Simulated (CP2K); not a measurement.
**C2H6GeO (SMILES [CH2]1O[CH2][GeH2]1): PM3**

What is the energy change on altering one bond length of C2H6GeO at PM3? 

The calculation is run with CP2K 2026.2.

2 further runs of the same task are left out: 2 set aside as unsound or not needed.

## 1. The molecule

C2H6GeO has 10 atoms, charge 0, and is taken as a singlet. As SMILES, `[CH2]1O[CH2][GeH2]1`. The shape comes from GFN2-xTB, which is rough for such elements, and wasn't checked as a minimum.

Bond lengths: C1–O2 1.430 Å, O2–C3 1.430 Å, C1–Ge4 1.995 Å, C3–Ge4 1.995 Å, C1–H5 1.095 Å, C1–H6 1.094 Å, C3–H7 1.095 Å, C3–H8 1.094 Å, Ge4–H9 1.512 Å, Ge4–H10 1.512 Å. Some angles: C1–O2–C3 106.5°, O2–C1–Ge4 91.7°, O2–C3–Ge4 91.7°, C1–Ge4–C3 70.1°, O2–C1–H5 110.2°, O2–C1–H6 110.1°, Ge4–C1–H5 117.4°, Ge4–C1–H6 117.8°, O2–C3–H7 110.2°, O2–C3–H8 110.1°.

## 2. A single-point energy at PM3

File qs.inp:

```
&FORCE_EVAL
 METHOD QS
 &DFT
  CHARGE 0
  MULTIPLICITY 1
  ! Quickstep
  &QS
   METHOD PM3
   EPS_DEFAULT 1.0E-10
   &SE
    &COULOMB
     CUTOFF [angstrom] 50
     RC_RANGE [angstrom] 0
    &END COULOMB
    &EXCHANGE
     CUTOFF [angstrom] 50
     RC_RANGE [angstrom] 0
    &END EXCHANGE
   &END SE
  &END QS
  ! isolated system
  &POISSON
   PERIODIC NONE
   POISSON_SOLVER ANALYTIC
  &END POISSON
  &SCF
   SCF_GUESS ATOMIC
   EPS_SCF 1.0E-07
   MAX_SCF 150
   &DIAGONALIZATION
    ALGORITHM STANDARD
   &END DIAGONALIZATION
   &MIXING
    METHOD DIRECT_P_MIXING
    ALPHA 0.4
   &END MIXING
  &END SCF
  &PRINT
   &MOMENTS
    PERIODIC F
    REFERENCE COM
    MAX_MOMENT 1
   &END MOMENTS
   &MO ON
    ENERGIES T
    OCCUPATION_NUMBERS T
    NDIGITS 6
    &EACH
     QS_SCF 0
    &END EACH
    ADD_LAST NUMERIC
   &END MO
   &HIRSHFELD OFF
   &END HIRSHFELD
  &END PRINT
 &END DFT
 ! atoms, cell and kinds
 &SUBSYS
  &CELL
   ABC [angstrom] 19.8 19.3 19.6
   PERIODIC NONE
  &END CELL
  &COORD
   C      8.963850    10.373535     9.039655
   O      9.133540     8.954465     9.001925
   C     10.328060     8.669395     9.734095
   Ge    10.609680    10.601385    10.143535
   H      8.977400    10.783265     8.024705
   H      8.003010    10.625965     9.498505
   H     11.061210     8.178985     9.085435
   H     10.106180     7.999725    10.570255
   H     10.450080    11.061145    11.575295
   H     11.796990    11.300275     9.521245
  &END COORD
 &END SUBSYS
&END FORCE_EVAL

&GLOBAL
 PROJECT qs
 RUN_TYPE ENERGY
 PRINT_LEVEL MEDIUM
&END GLOBAL
```

On the command line:

```console
OMP_NUM_THREADS=1 cp2k.psmp -i qs.inp > qs.out 2>&1
```

Log:

```text
CP2K| version string:                                       CP2K version 2026.2
[...]
 GLOBAL| Method name                                                        CP2K
[...]
 GLOBAL| Run type                                                         ENERGY
[...]
                             - Atoms:                                         10
[...]
                             - Spherical basis functions:                     22
[...]
 Number of electrons:                                                         24
[...]
     1 P_Mix/Diag. 0.40E+00    0.0     0.81809516       -20.1762445556 -2.02E+01
[...]
    19 DIIS/Diag.  0.48E-07    0.0     0.00000009       -26.0584015019 -6.39E-13
  *** SCF run converged in    19 steps ***
  Core-core repulsion energy [eV]:                           1458.30829960668348
  Core Hamiltonian energy [eV]:                             -1093.27204957987419
  Two-electron integral energy [eV]:                        -2148.24283196679016
  Electronic energy [eV]:                                   -2167.39346556326973
  Total energy [eV]:                                         -709.08516595658580
  Atomic reference energy [eV]:                               709.09849725480467
  Heat of formation [kcal/mol]:                                 0.30742706459526
[...]
 SE_DIPOLE| Moment [Debye]         -0.69062884      -0.76256915      -0.51749505
 SE_DIPOLE| Derivative [a.u.]       0.00000000       0.00000000       0.00000000
 ENERGY| Total FORCE_EVAL ( QS ) energy [hartree]            -26.058401501904477
[...]
```

Run time: 0.46 s. Hardware: 1 thread of Arm Neoverse N1, shared host; peak memory 0.13 GiB.

## 3. The distorted shape at the same level

File gas.inp:

```
&GLOBAL
 PROJECT gas
 RUN_TYPE ENERGY
 PRINT_LEVEL MEDIUM
&END GLOBAL

&FORCE_EVAL
 METHOD QS
 &DFT
  &QS
   METHOD PM3
   EPS_DEFAULT 1.0E-10
   &SE
    &COULOMB
     CUTOFF [angstrom] 50
     RC_RANGE [angstrom] 0
    &END COULOMB
    &EXCHANGE
     CUTOFF [angstrom] 50
     RC_RANGE [angstrom] 0
    &END EXCHANGE
   &END SE
  &END QS
  &POISSON
   PERIODIC NONE
   POISSON_SOLVER ANALYTIC
  &END POISSON
  &SCF
   SCF_GUESS ATOMIC
   EPS_SCF 1.0E-07
   MAX_SCF 150
   &DIAGONALIZATION
    ALGORITHM STANDARD
   &END DIAGONALIZATION
   &MIXING
    METHOD DIRECT_P_MIXING
    ALPHA 0.4
   &END MIXING
  &END SCF
  &PRINT
   &MOMENTS
    PERIODIC F
    REFERENCE COM
    MAX_MOMENT 1
   &END MOMENTS
   &MO ON
    ENERGIES T
    OCCUPATION_NUMBERS T
    NDIGITS 6
    &EACH
     QS_SCF 0
    &END EACH
    ADD_LAST NUMERIC
   &END MO
   &HIRSHFELD OFF
   &END HIRSHFELD
  &END PRINT
 &END DFT
 &SUBSYS
  &CELL
   ABC 19.8 19.5 19.6
   PERIODIC NONE
  &END CELL
  &COORD
   C      8.963850    10.590724     9.039655
   O      9.133540     9.171654     9.001925
   C     10.328060     8.886584     9.734095
   Ge    10.609680    10.818574    10.143535
   H      8.977400    11.000454     8.024705
   H      8.003010    10.843154     9.498505
   H     11.061210     8.396174     9.085435
   H     10.028524     7.982536    10.862903
   H     10.450080    11.278334    11.575295
   H     11.796990    11.517464     9.521245
  &END COORD
 &END SUBSYS
&END FORCE_EVAL
```

On the command line:

```console
OMP_NUM_THREADS=1 cp2k.psmp -i gas.inp -o gas.out
```

Log:

```text
CP2K| version string:                                       CP2K version 2026.2
[...]
 GLOBAL| Method name                                                        CP2K
[...]
 GLOBAL| Run type                                                         ENERGY
[...]
                             - Atoms:                                         10
[...]
                             - Spherical basis functions:                     22
[...]
 Number of electrons:                                                         24
[...]
     1 P_Mix/Diag. 0.40E+00    0.0     0.81666193       -20.2680240925 -2.03E+01
[...]
    23 DIIS/Diag.  0.36E-07    0.0     0.00000003       -26.0122279892 -2.84E-14
  *** SCF run converged in    23 steps ***
  Core-core repulsion energy [eV]:                           1441.45554075876430
  Core Hamiltonian energy [eV]:                             -1090.38873660391573
  Two-electron integral energy [eV]:                        -2117.79104986489165
  Electronic energy [eV]:                                   -2149.28426153636156
  Total energy [eV]:                                         -707.82872077759737
  Atomic reference energy [eV]:                               709.09849725480467
  Heat of formation [kcal/mol]:                                29.28174350844675
[...]
 SE_DIPOLE| Moment [Debye]         -0.68684008      -0.79905663      -0.46656776
 SE_DIPOLE| Derivative [a.u.]       0.00000000       0.00000000       0.00000000
 ENERGY| Total FORCE_EVAL ( QS ) energy [hartree]            -26.012227989171286
[...]
```

Wall time 0.46 s (1 thread of Arm Neoverse N1, shared host); peak memory 0.13 GiB.

## 4. Results

Level: PM3.

```
                                                         quantity          value
                                        first shape: total energy   -26.05840 Eh
                                       first shape: dipole moment         1.15 D
                                         first shape: HOMO energy      -10.50 eV
                                   first shape: heat of formation   0.3 kcal/mol
                                    distorted shape: total energy   -26.01223 Eh
                                   distorted shape: dipole moment         1.15 D
                                     distorted shape: HOMO energy      -10.25 eV
                               distorted shape: heat of formation  29.3 kcal/mol
energy change with the C3–H8 bond stretched from 1.094 to 1.477 Å       1.256 eV
```

In words: With the C3–H8 bond stretched from 1.094 to 1.477 Å the energy rises by 1.26 eV (29 kcal/mol). The first shape isn't relaxed at this level, so the change isn't measured from a minimum.
